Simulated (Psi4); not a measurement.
# AlH3Br− (SMILES [H][Al-]([H])([H])[Br]) at CASSCF(2,2)/LANL2DZ (density fitting, core potential, density fitting for correlation, Cartesian functions, nat orbs yes, 2 states averaged)

What is the energy change on altering one bond length of AlH3Br− at CASSCF(2,2)/LANL2DZ (density fitting, core potential, density fitting for correlation, Cartesian functions, nat orbs yes, 2 states averaged)? 

The results are computed with Psi4 1.11.

1 further run of the same task is left out (set aside as unsound or not needed).

**1. The system as given**

AlH3Br−: 5 atoms, total charge -1, spin state singlet. As SMILES, `[H][Al-]([H])([H])[Br]`. Geometry: a GFN2-xTB relaxation, a rough one for these elements and not checked as a minimum.

Bond lengths: Al1–Br2 2.303 Å, Al1–H3 1.604 Å, Al1–H4 1.603 Å, Al1–H5 1.605 Å. Angles: Br2–Al1–H3 107.0°, Br2–Al1–H4 106.7°, Br2–Al1–H5 106.9°, H3–Al1–H4 112.0°, H3–Al1–H5 111.9°, H4–Al1–H5 111.9°.

**2. A single-point energy at CASSCF(2,2)/LANL2DZ (density fitting, core potential, density fitting for correlation, Cartesian functions, nat orbs yes, 2 states averaged)**

albrh3.dat reads:

```
memory 1.6 GB

molecule {
  -1 1
  Al    -0.000300     0.001740    -0.181290
  Br     0.010960    -0.019430     2.122010
  H      1.531680     0.011070    -0.658080
  H     -0.775330     1.332460    -0.627330
  H     -0.767010    -1.325840    -0.655310
  units angstrom
  symmetry c1
}

set {
  scf_type df
  restricted_docc [6]
  mcscf_type df
  mcscf_algorithm ts
  mcscf_maxiter 40
  active [2]
  num_roots 2
  avg_states [0, 1]
  nat_orbs true
  mcscf_r_convergence 0.0001
  mcscf_e_convergence 1e-07
}

e, wfn = energy("casscf/LANL2DZ", return_wfn=True)
print_variables()
```

On the command line:

```
$ psi4 albrh3.dat albrh3.out -n 1
```

albrh3.out:

```text
Psi4 1.11 release

   => Loading Basis Set <=

    Name: LANL2DZ
    Role: ORBITAL
    Keyword: BASIS

    !!!  WARNING: ECP capability is in beta. Please check occupations closely.  !!!

         ---------------------------------------------------------
                                   SCF
                              RHF Reference
                        1 Threads,   1525 MiB Core
         ---------------------------------------------------------

  ==> Geometry <==

    Molecular point group: c1
    Full point group: C1

    Geometry (in Angstrom), charge = -1, multiplicity = 1:

       Center              X                  Y                   Z               Mass
    ------------   -----------------  -----------------  -----------------  -----------------
         AL          -0.008067912887     0.015222939895    -1.655887599551    26.981538530000
         BR           0.003192087113    -0.005947060105     0.647412400449    78.918337600000
         H            1.523912087113     0.024552939895    -2.132677599551     1.007825032230
         H           -0.783097912887     1.345942939895    -2.101927599551     1.007825032230
         H           -0.774777912887    -1.312357060105    -2.129907599551     1.007825032230

  Running in c1 symmetry.

  Rotational constants: A =      2.36610  B =      0.13568  C =      0.13568 [cm^-1]
  Rotational constants: A =  70933.98792  B =   4067.67284  C =   4067.59845 [MHz]
  Nuclear repulsion =   11.900359004571172

  Charge       = -1
  Multiplicity = 1
  Electrons    = 14
  Nalpha       = 7
  Nbeta        = 7

  ==> Algorithm <==

  SCF Algorithm Type is DF.
  DIIS enabled.
  MOM disabled.
  Fractional occupation disabled.
  Guess Type is SAD.
  Energy threshold   = 1.00e-08
  Density threshold  = 1.00e-08
  Integral threshold = 1.00e-12

  ==> Primary Basis <==

  Basis Set: LANL2DZ
    Blend: LANL2DZ
    Number of shells: 14
    Number of basis functions: 22
    Number of Cartesian functions: 22
    Spherical Harmonics?: false
    Max angular momentum: 1

  Core potential: LANL2DZ
    Number of shells: 7
    Number of ECP primitives: 34
    Number of ECP core electrons: 38
    Max angular momentum: 3

   => Loading Basis Set <=

    Name: (LANL2DZ AUX)
    Role: JKFIT
    Keyword: DF_BASIS_SCF

  ==> Integral Setup <==

  DFHelper Memory: AOs need 0.005 GiB; user supplied 1.118 GiB.
  SCF_SUBTYPE=INCORE selected. In-core MEM_DF algorithm will be used.
  Using in-core AOs.

  ==> MemDFJK: Density-Fitted J/K Matrices <==

    J tasked:                   Yes
    K tasked:                   Yes
    wK tasked:                   No
    Memory [MiB]:              1144
    Algorithm:                 Core
    Schwarz Cutoff:           1E-12
    Mask sparsity (%):       0.0000
    Fitting Condition:        1E-10

   => Auxiliary Basis Set <=

  Basis Set: (LANL2DZ AUX)
    Blend: DEF2-UNIVERSAL-JKFIT
    Number of shells: 116
    Number of basis functions: 586
    Number of Cartesian functions: 586
    Spherical Harmonics?: false
    Max angular momentum: 5

  Minimum eigenvalue in the overlap matrix is 4.9137731014E-02.
  Reciprocal condition number of the overlap matrix is 1.4403358334E-02.
    Using symmetric orthogonalization.

  ==> Pre-Iterations <==

  SCF Guess: Superposition of Atomic Densities via on-the-fly atomic UHF (no occupation information).

   -------------------------
    Irrep   Nso     Nmo
   -------------------------
     A         22      22
   -------------------------
    Total      22      22
   -------------------------

  ==> Iterations <==

                           Total Energy        Delta E     RMS |[F,P]|

   @DF-RHF iter SAD:   -14.84350638206272   -1.48435e+01   0.00000e+00
   @DF-RHF iter   1:   -16.61583819226169   -1.77233e+00   9.01916e-03 ADIIS/DIIS
   @DF-RHF iter   2:   -16.64987661415838   -3.40384e-02   1.62218e-03 ADIIS/DIIS
   @DF-RHF iter   3:   -16.65111998571788   -1.24337e-03   3.48032e-04 ADIIS/DIIS
   @DF-RHF iter   4:   -16.65120264991907   -8.26642e-05   4.24809e-05 DIIS
   @DF-RHF iter   5:   -16.65120423544258   -1.58552e-06   7.75019e-06 DIIS
   @DF-RHF iter   6:   -16.65120429850577   -6.30632e-08   1.17077e-06 DIIS
   @DF-RHF iter   7:   -16.65120429995194   -1.44616e-09   9.50449e-08 DIIS
   @DF-RHF iter   8:   -16.65120429996073   -8.79652e-12   1.57997e-08 DIIS
   @DF-RHF iter   9:   -16.65120429996099   -2.55795e-13   1.44714e-09 DIIS
  Energy and wave function converged.

  ==> Post-Iterations <==

    Orbital Energies [Eh]
    ---------------------

    Doubly Occupied:

       1A     -0.777157     2A     -0.387559     3A     -0.246573
       4A     -0.246461     5A     -0.238428     6A     -0.190707
       7A     -0.190618

    Virtual:

       8A      0.297052     9A      0.346749    10A      0.346904
      11A      0.469875    12A      0.562271    13A      0.562447
      14A      0.574356    15A      0.890362    16A      0.919533
      17A      0.919685    18A      1.522246    19A      1.522852
      20A      1.522947    21A      3.357994    22A     19.352218

    Final Occupation by Irrep:
              A
    DOCC [     7 ]
    NA   [     7 ]
    NB   [     7 ]

  @DF-RHF Final Energy:   -16.65120429996099

   => Energetics <=

    Nuclear Repulsion Energy =             11.9003590045711718
    One-Electron Energy =                 -52.5481199643407351
    Two-Electron Energy =                  23.9965566598085758
    Total Energy =                        -16.6512042999609875

Computation Completed

Properties will be evaluated at   0.000000,   0.000000,   0.000000 [a0]

Properties computed using the SCF density matrix

 Multipole Moments:

 ------------------------------------------------------------------------------------
     Multipole            Electronic (a.u.)      Nuclear  (a.u.)        Total (a.u.)
 ------------------------------------------------------------------------------------

 L = 1.  Multiply by 2.5417464519 to convert [e a0] to [Debye]
 Dipole X            :          0.0772640           -0.0676954            0.0095686
 Dipole Y            :         -0.1302932            0.1174998           -0.0127934
 Dipole Z            :         14.3153037          -12.8506834            1.4646203
 Magnitude           :                                                    1.4647075

 ------------------------------------------------------------------------------------

	total time  =          0 seconds =       0.00 minutes
  Constructing Basis Sets for MCSCF...

   => Loading Basis Set <=

    Name: (LANL2DZ AUX)
    Role: JKFIT
    Keyword: DF_BASIS_SCF

         ---------------------------------------------------------
                Multi-Configurational Self-Consistent Field
                            (a 'D E T C I' module)

         ---------------------------------------------------------

   ==> Parameters <==

    EX LEVEL       =        2      H0 BLOCKSIZE  =     1000
    VAL EX LEVEL   =        0      H0 GUESS SIZE =     1000
    H0COUPLINGSIZE =        0      H0 COUPLING   =       NO
    MAXITER        =       12      NUM PRINT     =       20
    NUM ROOTS      =        2      ICORE         =        1
    PRINT LVL      =        1      FCI           =      YES
    R CONV         = 1.00e-07      MIXED         =      YES
    E CONV         = 1.00e-06      MIXED4        =      YES
    R4S            =       NO      REPL OTF      =       NO
    DIAG METHOD    =      SEM      FOLLOW ROOT   =        0
    PRECONDITIONER = DAVIDSON      UPDATE        = DAVIDSON
    S              =   0.0000      Ms0           =      YES
    GUESS VECTOR   =  H0BLOCK      OPENTYPE      =     NONE
    COLLAPSE SIZE  =        1      HD AVG        = EVANGELISTI
    MAX NUM VECS   =       26      REF SYM       =     AUTO
    IOPEN        =       NO

    EX ALLOW       =  1  1
    STATE AVERAGE  =  0(0.50)  1(0.50)

   ==> CI Orbital and Space information <==

   ------------------------------------
               Space    Total     A
   ------------------------------------
                 Nso       22    22
                 Nmo       22    22
               Ndocc        7     7
               Nsocc        0     0
   ------------------------------------
               MCSCF Spaces
   ------------------------------------
         Frozen DOCC        0     0
     Restricted DOCC        6     6
              Active        2     2
     Restricted UOCC       14    14
         Frozen UOCC        0     0
   ------------------------------------

   ==> Setting up CI strings <==

    There are 2 alpha and 2 beta strings
    The CI space requires 4 (4.00E+00) determinants and 1 blocks

   ==> Setting up DF-MCSCF integrals <==

  DFHelper Memory: AOs need 0.005 GiB; user supplied 1.192 GiB.
  SCF_SUBTYPE=INCORE selected. In-core MEM_DF algorithm will be used.
  Using in-core AOs.

  ==> MemDFJK: Density-Fitted J/K Matrices <==

    J tasked:                   Yes
    K tasked:                   Yes
    wK tasked:                   No
    Memory [MiB]:              1220
    Algorithm:                 Core
    Schwarz Cutoff:           1E-12
    Mask sparsity (%):       0.0000
    Fitting Condition:        1E-10

   => Auxiliary Basis Set <=

  Basis Set: (LANL2DZ AUX)
    Blend: DEF2-UNIVERSAL-JKFIT
    Number of shells: 116
    Number of basis functions: 586
    Number of Cartesian functions: 586
    Spherical Harmonics?: false
    Max angular momentum: 5

  DFHelper Memory: AOs need 0.005 GiB; user supplied 1.192 GiB.
  SCF_SUBTYPE=INCORE selected. In-core MEM_DF algorithm will be used.
  Using in-core AOs.

   ==> Starting DF-MCSCF iterations <==

           Iter         Total Energy       Delta E   Orb RMS    CI RMS  NCI NORB
(sem_iter): H0block_->H0b_diag[1][1] - H0block_->H0b_diag[2][1] = 0.707107 - -0.707107 = 1.414214 > 1.0E-8
   @DF-MCSCF  1:    -16.501583278678    1.4962e-01  1.12e-02  3.18e-12    1    1  Initial CI
   @DF-MCSCF  2:    -16.505401165522   -3.8179e-03  3.44e-03  9.28e-15    1    1  TS
   @DF-MCSCF  3:    -16.505859261935   -4.5810e-04  8.90e-04  1.09e-14    1    1  TS
   @DF-MCSCF  4:    -16.505959351506   -1.0009e-04  4.68e-04  1.05e-14    1    1  TS, DIIS
   @DF-MCSCF  5:    -16.505987732042   -2.8381e-05  2.32e-04  1.08e-14    1    1  TS, DIIS
   @DF-MCSCF  6:    -16.506000491310   -1.2759e-05  9.56e-05  1.05e-14    1    1  TS, DIIS
   @DF-MCSCF  7:    -16.506004408575   -3.9173e-06  9.31e-05  1.02e-14    1    1  TS, DIIS
   @DF-MCSCF  8:    -16.506006735480   -2.3269e-06  5.83e-05  1.04e-14    1    1  TS, DIIS
   @DF-MCSCF  9:    -16.506008875517   -2.1400e-06  4.64e-05  1.03e-14    1    1  TS, DIIS
   @DF-MCSCF 10:    -16.506010714534   -1.8390e-06  2.96e-05  1.03e-14    1    1  TS, DIIS
   @DF-MCSCF 11:    -16.506012547539   -1.8330e-06  5.16e-05  9.97e-15    1    1  TS, DIIS
   @DF-MCSCF 12:    -16.506013299858   -7.5232e-07  1.47e-05  1.06e-14    1    1  TS, DIIS
   @DF-MCSCF 13:    -16.506013473712   -1.7385e-07  1.44e-05  1.12e-14    1    1  TS, DIIS
   @DF-MCSCF 14:    -16.506013753589   -2.7988e-07  1.44e-05  1.08e-14    1    1  TS, DIIS
   @DF-MCSCF 15:    -16.506013783245   -2.9656e-08  1.44e-05  1.05e-14    1    1  TS, DIIS

          @DF-MCSCF has converged!

   @DF-MCSCF Final Energy:  -16.506013783244754

   Computing CI Natural Orbitals

   ==> Starting CI iterations <==

    H0 Block Eigenvalue = -16.64951281

    Simultaneous Expansion Method (Block Davidson Method)
    Using 2 initial trial vectors

(sem_iter): H0block_->H0b_diag[1][1] - H0block_->H0b_diag[2][1] = -0.707107 - 0.707107 = -1.414214 > 1.0E-8
     Iter   Root       Total Energy       Delta E      C RMS

   @CI  0:     0    -16.649512811114   -6.6776E-01   1.4144E-14
   @CI  0:     1    -16.362514755375   -3.8076E-01   1.3730E-13

    Warning: Norm of correction (root 0) is < 1.0E-13
    Warning: Norm of correction (root 1) is < 1.0E-13
   @CI  1:     0    -16.649512811114   -2.2204E-16   2.3935E-13 c
   @CI  1:     1    -16.362514755375   2.7756E-16   1.9690E-13 c

   ==> Energetics <==

    SCF energy =          -16.651204299960987
    Total MCSCF energy =  -16.506013783244754

   ==> MCSCF root 0 information <==

    MCSCF Root 0 energy =   -16.649512811114267

   Active Space Natural occupation numbers:

         A   1.999877         A   0.000123

   The 4 most important determinants:

    *   1    0.999967  (    0,    0)  7AX
    *   2   -0.007854  (    1,    1)  8AX
    *   3    0.001424  (    0,    1)  7AA 8AB
    *   4    0.001424  (    1,    0)  7AB 8AA

   ==> MCSCF root 1 information <==

    MCSCF Root 1 energy =   -16.362514755375308

   Active Space Natural occupation numbers:

         A   1.002825         A   0.997175

   The 4 most important determinants:

    *   1    0.707105  (    0,    1)  7AA 8AB
    *   2    0.707105  (    1,    0)  7AB 8AA
    *   3   -0.002013  (    0,    0)  7AX
    *   4    0.000016  (    1,    1)  8AX

Properties will be evaluated at   0.000000,   0.000000,   0.000000 [a0]

Properties computed using the CASSCF density matrix

 Multipole Moments:

 ------------------------------------------------------------------------------------
     Multipole            Electronic (a.u.)      Nuclear  (a.u.)        Total (a.u.)
 ------------------------------------------------------------------------------------

 L = 1.  Multiply by 2.5417464519 to convert [e a0] to [Debye]
 Dipole X            :         -0.1143922           -0.0676954           -0.1820876
 Dipole Y            :         -0.2162175            0.1174998           -0.0987176
 Dipole Z            :         15.1559644          -12.8506834            2.3052810
 Magnitude           :                                                    2.3145673

 ------------------------------------------------------------------------------------

  Variable Map:
  ----------------------------------------------------------------------------
  "CI CORRELATION ENERGY"                =>       0.001691488847
  "CI ROOT 0 CORRELATION ENERGY"         =>       0.001691488847
  "CI ROOT 0 TOTAL ENERGY"               =>     -16.649512811114
  "CI ROOT 1 CORRELATION ENERGY"         =>       0.288689544586
  "CI ROOT 1 TOTAL ENERGY"               =>     -16.362514755375
  "CI STATE-AVERAGED CORRELATION ENERGY" =>       0.145190516716
  "CI STATE-AVERAGED TOTAL ENERGY"       =>     -16.506013783245
  "CI TOTAL ENERGY"                      =>     -16.649512811114
  "CURRENT CORRELATION ENERGY"           =>       0.145190516716
  "CURRENT ENERGY"                       =>     -16.506013783245
  "CURRENT REFERENCE ENERGY"             =>     -16.651204299961
  "DD SOLVATION ENERGY"                  =>       0.000000000000
  "DETCI AVG DVEC NORM"                  =>       0.000000000000
  "FCI CORRELATION ENERGY"               =>       0.001691488847
  "FCI TOTAL ENERGY"                     =>     -16.649512811114
  "HF KINETIC ENERGY"                    =>       7.011577585619
  "HF POTENTIAL ENERGY"                  =>     -23.662781885580
  "HF TOTAL ENERGY"                      =>     -16.651204299961
  "HF VIRIAL RATIO"                      =>       3.374815666893
  "MCSCF TOTAL ENERGY"                   =>     -16.506013783245
  "NUCLEAR REPULSION ENERGY"             =>      11.900359004571
  "ONE-ELECTRON ENERGY"                  =>     -52.548119964341
  "PCM POLARIZATION ENERGY"              =>       0.000000000000
  "PE ENERGY"                            =>       0.000000000000
  "SCF ITERATION ENERGY"                 =>     -16.651204299961
  "SCF ITERATIONS"                       =>       9.000000000000
  "SCF TOTAL ENERGY"                     =>     -16.651204299961
  "TWO-ELECTRON ENERGY"                  =>      23.996556659809

  Array Variable Map:
  ----------------------------------------------------------------------------
  "CASSCF DIPOLE"                        =>      -0.182087592838 ... 2.305281027199 1 by 3
  "CURRENT DIPOLE"                       =>       0.009568626290 ... 1.464620341070 1 by 3
  "SCF DIPOLE"                           =>       0.009568626290 ... 1.464620341070 1 by 3
  "SCF TOTAL ENERGIES"                   =>     -14.843506382063 ... -16.651204299961 1 by 10

    Psi4 run time: 0:00:01.23
```

It took 2.1 s on 1 thread of Intel Xeon Platinum 8488C (Sapphire Rapids), shared host; peak memory 0.2 GiB.

(Continued in part 2 of 2.)
